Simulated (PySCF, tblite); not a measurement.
# C₄H₁₁BrGeO₂: geometry, infrared bands and NMR shifts

Aim: predict the infrared bands and NMR shifts of C₄H₁₁BrGeO₂ (`C[O][GeH2][O]C[C@@H](C)Br`).

Programs: tblite 0.8.0 and PySCF 2.14.0, with density-fitted response routines of our own. Each step states its level of theory. These are calculated values for one molecule in the gas phase, unless marked as measured. Atoms count from 0, in the outputs and in this text.

### Step 1. The molecule as given

19 atoms, charge 0, multiplicity 1; geometry from: force field or distance geometry start.

Bonds of the start (Å): C0–O1 1.41, O1–Ge2 1.79, Ge2–O3 1.81, O3–C4 1.41, C4–C5 1.54, C5–C6 1.51, C5–Br7 1.92, C0–H8 1.12, C0–H9 1.10, C0–H10 1.09, Ge2–H11 1.57, Ge2–H12 1.53, C4–H13 1.10, C4–H14 1.12, C5–H15 1.10, C6–H16 1.11, C6–H17 1.09, C6–H18 1.12.

### Step 2. Geometry optimisation with GFN2-xTB

What the job is given:

```
{"job": {"kind": "relax", "xc": "GFN2-xTB", "basis": "xTB"}, "charge": 0, "multiplicity": 1}
C      3.389300     0.620000     0.358200
O      1.990900     0.493500     0.432200
Ge     1.561300    -0.728500    -0.796100
O     -0.132800    -0.385700    -1.318000
C     -0.864600    -0.236900    -0.120700
C     -2.342000     0.052500    -0.429600
C     -3.006600     0.204200     0.916400
Br    -2.383100     1.658500    -1.474400
H      3.785500    -0.379700     0.055800
H      3.776800     0.864000     1.355300
H      3.597400     1.338800    -0.435500
H      1.501300    -2.169200    -0.183400
H      2.528600    -0.648500    -1.979900
H     -0.753800    -1.180900     0.440100
H     -0.447100     0.612700     0.475600
H     -2.760500    -0.785900    -1.000500
H     -4.024600    -0.230600     0.828100
H     -3.036600     1.254200     1.194200
H     -2.389200    -0.343400     1.674900
```

On the command line:

```bash
$ OMP_NUM_THREADS=1 python probes_run.py task.json out
```

One launch serves the whole session: the jobs run in the order shown.

The program printed:

```text
step      E/eV     max force
  0    -770.50448    1.587
  1    -770.64121    0.841
  2    -770.75588    0.667
  3    -770.79773    0.582
  4    -770.84906    0.435
  5    -770.87528    0.470
  6    -770.91132    0.510
  7    -770.94737    0.589
  8    -770.99117    0.663
  9    -771.02459    0.406
 10    -771.04730    0.353
 11    -771.06724    0.361
 12    -771.09425    0.558
 13    -771.12820    0.626
 14    -771.15787    0.380
 15    -771.17673    0.270
 16    -771.19070    0.325
 17    -771.20507    0.440
 18    -771.21703    0.331
 19    -771.22436    0.175
 20    -771.22935    0.160
 21    -771.23501    0.224
 22    -771.24225    0.278
 23    -771.24957    0.202
 24    -771.25563    0.171
 25    -771.26096    0.157
 26    -771.26674    0.240
 27    -771.27337    0.236
 28    -771.28019    0.222
 29    -771.28696    0.221
 30    -771.29374    0.194
 31    -771.30068    0.200
 32    -771.30595    0.135
 33    -771.30978    0.161
 34    -771.31306    0.146
 35    -771.31698    0.168
 36    -771.32095    0.136
 37    -771.32442    0.154
 38    -771.32748    0.134
 39    -771.33141    0.182
 40    -771.33582    0.184
 41    -771.33991    0.192
 42    -771.34271    0.175
 43    -771.34516    0.163
 44    -771.34719    0.107
 45    -771.34940    0.076
 46    -771.35068    0.073
 47    -771.35174    0.086
 48    -771.35279    0.083
 49    -771.35381    0.072
 50    -771.35467    0.070
 51    -771.35548    0.073
 52    -771.35637    0.071
 53    -771.35734    0.068
 54    -771.35817    0.065
 55    -771.35877    0.063
 56    -771.35919    0.057
 57    -771.35953    0.047
 58    -771.35982    0.040
 59    -771.36009    0.042
 60    -771.36037    0.052
 61    -771.36067    0.051
 62    -771.36091    0.034
 63    -771.36110    0.033
 64    -771.36127    0.029
 65    -771.36146    0.035
 66    -771.36162    0.035
 67    -771.36172    0.023
 68    -771.36178    0.019
 69    -771.36186    0.032
 70    -771.36196    0.045
 71    -771.36211    0.048
 72    -771.36229    0.045
 73    -771.36249    0.045
 74    -771.36273    0.060
 75    -771.36308    0.081
 76    -771.36357    0.094
 77    -771.36420    0.087
 78    -771.36485    0.061
 79    -771.36540    0.051
 80    -771.36583    0.060
 81    -771.36625    0.057
 82    -771.36670    0.058
 83    -771.36719    0.076
 84    -771.36753    0.095
 85    -771.36808    0.063
 86    -771.36849    0.043
 87    -771.36878    0.043
 88    -771.36907    0.044
 89    -771.36929    0.036
 90    -771.36943    0.023
 91    -771.36952    0.020
 92    -771.36961    0.028
 93    -771.36971    0.032
 94    -771.36980    0.024
 95    -771.36989    0.021
 96    -771.36997    0.022
 97    -771.37007    0.026
 98    -771.37018    0.028
 99    -771.37029    0.028
100    -771.37041    0.030
101    -771.37058    0.039
102    -771.37084    0.063
103    -771.37118    0.069
104    -771.37151    0.048
105    -771.37180    0.040
106    -771.37213    0.052
107    -771.37262    0.060
108    -771.37335    0.086
109    -771.37396    0.147
110    -771.37498    0.073
111    -771.37564    0.070
112    -771.37645    0.080
113    -771.37697    0.055
114    -771.37784    0.059
115    -771.37912    0.102
116    -771.37842    0.144
117    -771.38028    0.098
118    -771.38095    0.080
119    -771.38194    0.079
120    -771.38252    0.049
121    -771.38262    0.124
122    -771.38324    0.049
123    -771.38371    0.051
124    -771.38520    0.116
125    -771.38639    0.111
126    -771.38842    0.097
127    -771.39087    0.245
128    -771.37722    0.643
129    -771.39653    0.314
130    -771.40389    0.215
131    -771.40877    0.173
132    -771.40143    0.435
133    -771.42039    0.174
134    -771.42804    0.161
135    -771.43730    0.492
136    -771.44838    0.231
137    -771.45679    0.259
138    -771.46077    0.360
139    -771.47131    0.118
140    -771.47426    0.150
141    -771.47722    0.116
142    -771.47924    0.114
143    -771.48260    0.095
144    -771.48416    0.086
145    -771.48633    0.103
146    -771.48823    0.117
147    -771.48991    0.099
148    -771.49208    0.094
149    -771.49419    0.078
150    -771.49567    0.093
151    -771.49759    0.102
152    -771.49953    0.096
153    -771.50132    0.083
154    -771.50288    0.076
155    -771.50447    0.108
156    -771.50601    0.088
157    -771.50734    0.087
158    -771.50847    0.086
159    -771.50957    0.070
160    -771.51088    0.065
161    -771.51204    0.065
162    -771.51288    0.060
163    -771.51363    0.057
164    -771.51429    0.046
165    -771.51491    0.060
166    -771.51554    0.062
167    -771.51618    0.058
168    -771.51696    0.066
169    -771.51767    0.062
170    -771.51831    0.054
171    -771.51867    0.038
172    -771.51888    0.026
173    -771.51899    0.021
174    -771.51909    0.018
175    -771.51918    0.018
176    -771.51926    0.018
177    -771.51931    0.020
178    -771.51936    0.022
179    -771.51940    0.023
180    -771.51944    0.020
181    -771.51946    0.017
182    -771.51949    0.012
183    -771.51951    0.016
184    -771.51955    0.016
185    -771.51960    0.022
186    -771.51967    0.028
187    -771.51980    0.026
188    -771.52001    0.035
189    -771.52038    0.045
190    -771.52097    0.073
191    -771.52181    0.104
192    -771.52301    0.111
193    -771.52389    0.100
194    -771.51608    0.374
195    -771.52474    0.059
196    -771.52490    0.079
197    -771.52525    0.040
198    -771.52556    0.052
199    -771.52574    0.038
200    -771.52602    0.029
201    -771.52627    0.029
202    -771.52642    0.037
203    -771.52669    0.034
204    -771.52692    0.036
205    -771.52715    0.030
206    -771.52726    0.032
207    -771.52750    0.044
208    -771.52796    0.041
209    -771.52828    0.048
210    -771.52868    0.053
211    -771.52919    0.048
212    -771.52959    0.046
213    -771.52998    0.058
214    -771.53030    0.070
215    -771.53056    0.056
216    -771.53076    0.024
217    -771.53091    0.021
218    -771.53098    0.033
219    -771.53109    0.028
220    -771.53118    0.018
221    -771.53127    0.021
222    -771.53134    0.021
223    -771.53142    0.032
224    -771.53152    0.032
225    -771.53164    0.036
226    -771.53175    0.025
227    -771.53186    0.024
228    -771.53199    0.027
229    -771.53215    0.034
230    -771.53234    0.032
231    -771.53252    0.031
232    -771.53273    0.034
233    -771.53299    0.036
234    -771.53334    0.065
235    -771.53373    0.083
236    -771.53443    0.070
237    -771.53548    0.059
238    -771.53594    0.062
239    -771.53648    0.052
240    -771.53685    0.059
241    -771.53723    0.072
242    -771.53770    0.059
243    -771.53822    0.042
244    -771.53835    0.048
245    -771.53847    0.020
246    -771.53854    0.035
247    -771.53862    0.025
248    -771.53867    0.020
249    -771.53874    0.018
250    -771.53881    0.021
251    -771.53887    0.022
252    -771.53892    0.020
253    -771.53896    0.017
254    -771.53901    0.021
255    -771.53904    0.027
256    -771.53909    0.021
257    -771.53913    0.014
258    -771.53920    0.020
259    -771.53924    0.014
260    -771.53930    0.017
261    -771.53935    0.013
262    -771.53937    0.017
263    -771.53940    0.010
```

Along the way: (not every step is listed)

```csv
step,energy from step 0 (eV),largest force (eV/Å)
0,0.0000,1.5874
1,-0.1367,0.8413
2,-0.2514,0.6668
3,-0.2933,0.5820
4,-0.3446,0.4350
5,-0.3708,0.4702
6,-0.4068,0.5095
7,-0.4429,0.5894
8,-0.4867,0.6626
33,-0.8053,0.1612
58,-0.8553,0.0402
83,-0.8627,0.0757
108,-0.8689,0.0865
133,-0.9159,0.1745
158,-1.0040,0.0864
183,-1.0150,0.0158
208,-1.0235,0.0411
233,-1.0285,0.0359
258,-1.0347,0.0205
259,-1.0348,0.0139
260,-1.0348,0.0168
261,-1.0349,0.0130
262,-1.0349,0.0166
263,-1.0349,0.0098
```

Distances of close pairs at the start and the end, largest changes first:

```csv
bond,before (Å),after (Å),change (Å)
Ge2–H11,1.567,1.500,-0.067
Ge2–O3,1.806,1.752,-0.054
C5–Br7,1.916,1.963,+0.046
C6–H18,1.121,1.089,-0.032
O1–Ge2,1.785,1.754,-0.031
C0–H8,1.117,1.091,-0.026
C6–H16,1.110,1.088,-0.022
C4–H14,1.119,1.096,-0.022
```

The next job starts from the end point, and lists it.

### Step 3. Vibrational analysis with GFN2-xTB

What the job is given:

```
{"job": {"kind": "ir", "xc": "GFN2-xTB", "basis": "xTB"}, "charge": 0, "multiplicity": 1}
C      3.149711     0.917391     0.225798
O      2.153644    -0.084491     0.230511
Ge     1.449896    -0.907758    -1.148975
O     -0.046251    -1.553024    -0.505863
C     -0.881099    -0.938266     0.435592
C     -1.886899     0.013650    -0.193967
C     -2.957942     0.460001     0.781336
Br    -0.928892     1.591241    -0.861830
H      3.195569     1.323810     1.237404
H      2.904505     1.721762    -0.470137
H      4.123998     0.502316    -0.039434
H      2.169462    -2.177418    -1.496397
H      1.276647     0.037798    -2.317612
H     -1.441804    -1.744184     0.927739
H     -0.294625    -0.411366     1.197652
H     -2.319398    -0.448000    -1.084124
H     -3.625768     1.179896     0.312550
H     -2.507748     0.924979     1.656525
H     -3.542808    -0.399087     1.105771
```

The program printed:

```text
mode    cm-1     km/mol
  1      20.3      4.40
  2      39.9      2.65
  3      74.3      0.88
  4      83.0      1.99
  5     108.1     15.38
  6     118.0      1.33
  7     182.3      3.92
  8     211.7      2.16
  9     227.5      0.89
 10     267.9      5.18
 11     312.7     14.23
 12     355.2      6.24
 13     433.3     23.07
 14     479.2    102.33
 15     535.3     63.29
 16     539.2     26.35
 17     545.1     72.92
 18     575.7     67.37
 19     683.0    159.56
 20     810.6    133.90
 21     917.8      1.09
 22     948.1      2.92
 23    1050.4      3.46
 24    1057.4    158.07
 25    1083.7    107.10
 26    1103.1     11.99
 27    1130.0      4.29
 28    1134.3      0.98
 29    1143.0      5.21
 30    1205.3     24.61
 31    1257.7     28.63
 32    1269.6     11.24
 33    1341.7      2.78
 34    1412.3     18.37
 35    1414.8      0.25
 36    1466.9      2.86
 37    1478.7      4.45
 38    1482.2      2.44
 39    1482.8      9.81
 40    1487.0      4.69
 41    1865.0    288.22
 42    1975.7    462.64
 43    2897.9     41.56
 44    2915.5     22.55
 45    2952.6     46.17
 46    2960.8     29.93
 47    2965.1     14.39
 48    2980.0     25.77
 49    3025.2     21.36
 50    3033.3     12.54
 51    3039.0      8.78
```

The strongest bands and the atoms that carry them (share of the mass-weighted mode):

```csv
cm⁻¹,km/mol,atoms
479,102.3,"O1 54 %, Ge2 23 %, C0 10 %"
545,72.9,"H11 25 %, O3 20 %, H12 19 %"
683,159.6,"H11 50 %, H12 42 %"
811,133.9,"H12 57 %, H11 41 %"
1057,158.1,"O1 46 %, C0 41 %"
1084,107.1,"C4 39 %, O3 34 %"
1865,288.2,H12 97 %
1976,462.6,H11 97 %
```

### Step 4. Shielding tensors: PBE0/pcSseg-1

Same as in step 3 but for these lines:

```diff
@@ -1,2 +1,2 @@
-{"job": {"kind": "ir", "xc": "GFN2-xTB", "basis": "xTB"}, "charge": 0, "multiplicity": 1}
+{"job": {"kind": "nmr", "xc": "PBE0", "basis": "pcSseg-1"}, "charge": 0, "multiplicity": 1}
 C      3.149711     0.917391     0.225798
```

Method: GIAO PBE0/pcSseg-1 NMR shielding, non-relativistic, gas phase.

The program printed:

```text
coarse grid: 73024 points
cycle   1  E = -4959.0184309179  dE = -1.004e+00  |g| = 1.437e+00  |ddm| = 3.949e+00
cycle   2  E = -4958.6576844812  dE =  3.607e-01  |g| = 1.905e+00  |ddm| = 2.151e+00
cycle   3  E = -4959.2078836698  dE = -5.502e-01  |g| = 3.487e-01  |ddm| = 1.684e+00
cycle   4  E = -4959.2280140093  dE = -2.013e-02  |g| = 9.255e-02  |ddm| = 2.686e-01
cycle   5  E = -4959.2289350679  dE = -9.211e-04  |g| = 2.139e-02  |ddm| = 6.913e-02
cycle   6  E = -4959.2289934468  dE = -5.838e-05  |g| = 7.252e-03  |ddm| = 1.803e-02
cycle   7  E = -4959.2290013907  dE = -7.944e-06  |g| = 2.484e-03  |ddm| = 6.508e-03
final grid: 152456 points
cycle   8  E = -4959.2290655450  dE =  1.788e-06  |g| = 4.079e-03  |ddm| = 5.102e-03
cycle   9  E = -4959.2290596049  dE =  5.940e-06  |g| = 7.082e-03  |ddm| = 8.110e-03
cycle  10  E = -4959.2290684625  dE = -8.858e-06  |g| = 2.739e-04  |ddm| = 5.132e-03
cycle  11  E = -4959.2290684729  dE = -1.044e-08  |g| = 4.160e-05  |ddm| = 2.168e-04
cycle  12  E = -4959.2290684731  dE = -2.019e-10  |g| = 8.850e-06  |ddm| = 3.048e-05
converged SCF energy = -4959.2290684731

GIAO shielding tensors (ppm)
atom      isotropic    diamagn.    paramagn.     s11        s22        s33       span
  0 C      131.037     239.348    -108.311    103.663    104.269    185.179     81.516
  1 O      332.047     405.187     -73.140    283.109    338.389    374.643     91.534
  2 Ge    1324.450    2757.082   -1432.632   1248.176   1324.276   1400.899    152.723
  3 O      289.317     403.021    -113.703    245.329    284.765    337.858     92.528
  4 C      112.255     244.730    -132.475     83.742    111.164    141.858     58.116
  5 C      117.759     249.177    -131.418     79.996    127.566    145.716     65.720
  6 C      162.461     246.580     -84.119    139.864    158.452    189.068     49.205
  7 Br    2157.571    3126.605    -969.034   1757.692   1831.193   2883.827   1126.135
  8 H       27.591      28.264      -0.673     23.349     24.745     34.679     11.330
  9 H       27.943      28.898      -0.955     23.155     26.279     34.395     11.240
 10 H       27.940      26.243       1.696     23.024     25.091     35.704     12.681
 11 H       26.551      28.955      -2.404     19.298     20.786     39.571     20.273
 12 H       25.461      29.761      -4.300     17.802     23.911     34.669     16.867
 13 H       27.601      30.738      -3.137     21.264     28.742     32.797     11.534
 14 H       27.394      31.966      -4.572     23.264     27.996     30.924      7.660
 15 H       27.445      31.904      -4.459     23.715     24.733     33.887     10.173
 16 H       29.965      28.440       1.526     24.757     28.385     36.754     11.997
 17 H       30.241      29.701       0.541     26.342     28.757     35.624      9.282
 18 H       30.383      28.068       2.316     25.138     27.199     38.813     13.675
```

It took 2.2 min on 1 thread of Arm Neoverse N1, shared host; peak memory 1.2 GiB.

The references, computed at this level on geometries of the same kind, shield at (ppm): 1H TMS 31.72, 13C TMS 186.9, 17O H2O 336.1, 73Ge GeMe4 1331, 79Br HBr 2622. Their shielding less the atom's gives the shift. The references are single molecules in the gas phase, so shifts against H2O, NH3, PH3, H3PO4 or CFCl3 are not on the usual liquid scales and can be off by tens of ppm. Atoms listed in one row are averaged.

```csv
atoms,environment,σ (ppm),δ (ppm)
C4,sp3 CH2 bonded to O,112.3,74.7
C5,sp3 CH bonded to Br,117.8,69.2
C0,methyl carbon bonded to O,131.0,55.9
C6,methyl carbon,162.5,24.5
H12,hydrogen on a germanium bonded to 2 O,25.46,6.26
H11,hydrogen on a germanium bonded to 2 O,26.55,5.17
H14,hydrogen on an sp3 CH2 bonded to O,27.39,4.32
H15,hydrogen on an sp3 CH bonded to Br,27.45,4.27
H13,hydrogen on an sp3 CH2 bonded to O,27.60,4.12
"H8, H9, H10",hydrogen on a methyl carbon bonded to O,27.82,3.89
"H16, H17, H18",hydrogen on a methyl carbon,30.20,1.52
O3,"oxygen bonded to C, Ge",289.3,46.8
O1,"oxygen bonded to C, Ge",332.0,4.0
Ge2,"germanium bonded to 2 O, 2 H",1324,7
Br7,bromine bonded to C,2158,464
```

The run also stored atomic charges by several schemes (e):

```csv
atoms,Mulliken,IAO,Hirshfeld,ESP fit
C0,0.00,-0.19,-0.04,-0.33
O1,-0.74,-0.62,-0.25,-0.31
Ge2,0.95,1.06,0.46,0.65
O3,-0.73,-0.62,-0.25,-0.53
C4,0.19,-0.04,-0.01,0.20
C5,-0.32,-0.13,0.00,0.00
C6,-0.20,-0.42,-0.12,-0.55
Br7,-0.17,-0.09,-0.02,-0.14
```

Mayer bond orders: C0–O1 0.91, O1–Ge2 0.79, Ge2–O3 0.82, O3–C4 0.92, C4–C5 0.96, C5–C6 1.01, C5–Br7 0.98.

Orbitals, density, ELF and potential are computed afterwards from the orbital file.

Frontier orbitals at PBE0/pcSseg-1, with the share of their density that lies nearest to each atom:

```csv
orbital,energy (eV),lies on
HOMO,-7.61,Br7 32 %; O3 23 %; H12 13 %
LUMO,0.09,Br7 43 %; C5 31 %; H15 7 %
```

ELF in a plane through or near 7 of the atoms.

Ten even steps from ' ' (0.00) to '@' (1.00):
```
                                                        
                                                        
                                                        
                                                        
            --%%##::                  ..                
          ..%%@@@@##              ::@@@@%%..            
          ..##@@@@**              ++@@@@@@::            
      ..******##%%::....          --@@@@@@::            
      ##@@@@@@--++**%%##    ====    ==##**##**::        
      ##@@@@@@--##++**%%    %%%%==::::++@@@@@@%%        
      ::@@@@--..##**##++    **==++**::--@@@@@@%%        
              ..==++::..--++##::--**..  ::%%%%--        
                ..::....####++**----..                  
            ..##@@@@++::++%%%%**                        
            ==@@@@@@@@--::##%%**                        
            ::@@@@@@@@--  ::==::                        
              **@@@@@@--                                
                  ::..                                  
                                                        
                                                        
```
The map spans 13.4 Å across and 10.3 Å up, centred on the molecule. Atoms in the plane (x, y in Å): O1 (-2.1, 0.1), O3 (0.0, -1.6), C4 (1.0, -0.6), H8 (-3.0, 1.9), H10 (-4.1, 0.6), H17 (2.7, 1.6), H18 (3.7, 0.1).

On the surface of density 0.002 e/bohr³ the electrostatic potential runs from -1.36 V near O3 to 1.18 V near H11.

### Step 5. Results

```
                                                              quantity                                         value
                             strongest single infrared mode (GFN2-xTB)                         1976 cm⁻¹, 463 km/mol
                                          zero-point energy (GFN2-xTB)                                 88.7 kcal/mol
                                13C shifts against TMS (PBE0/pcSseg-1)                    74.7, 69.2, 55.9, 24.5 ppm
1H shifts against TMS (PBE0/pcSseg-1, means over atoms taken as alike)  6.26, 5.17, 4.32, 4.27, 4.12, 3.89, 1.52 ppm
                                17O shifts against H2O (PBE0/pcSseg-1)                                 46.8, 4.0 ppm
                             73Ge shifts against GeMe4 (PBE0/pcSseg-1)                                         7 ppm
                               79Br shifts against HBr (PBE0/pcSseg-1)                                       464 ppm
                                 surface potential, least and greatest                            -1.36 V and 1.18 V
```

**Reading.** Over 263 steps the energy fell by 1.035 eV; of the close pairs, Ge2–H11 changed most, 1.567 to 1.500 Å. All 51 modes are real, so the xTB geometry is a minimum. The strongest single mode, at 1976 cm⁻¹, moves mainly H11. Unscaled tight-binding wavenumbers are off by several per cent, some by more. Its intensities can rank the bands wrongly. C5 stands next to heavy halogen, whose spin-orbit shielding this run leaves out, so the computed shift lies too far downfield, most of all for carbon beside Br or I. At PBE0/pcSseg-1: Shielding is most anisotropic at Br7 (span 1126 ppm, paramagnetic term -969 ppm). Spin-orbit coupling is left out, which matters for shieldings and couplings at and beside the heavy atoms.
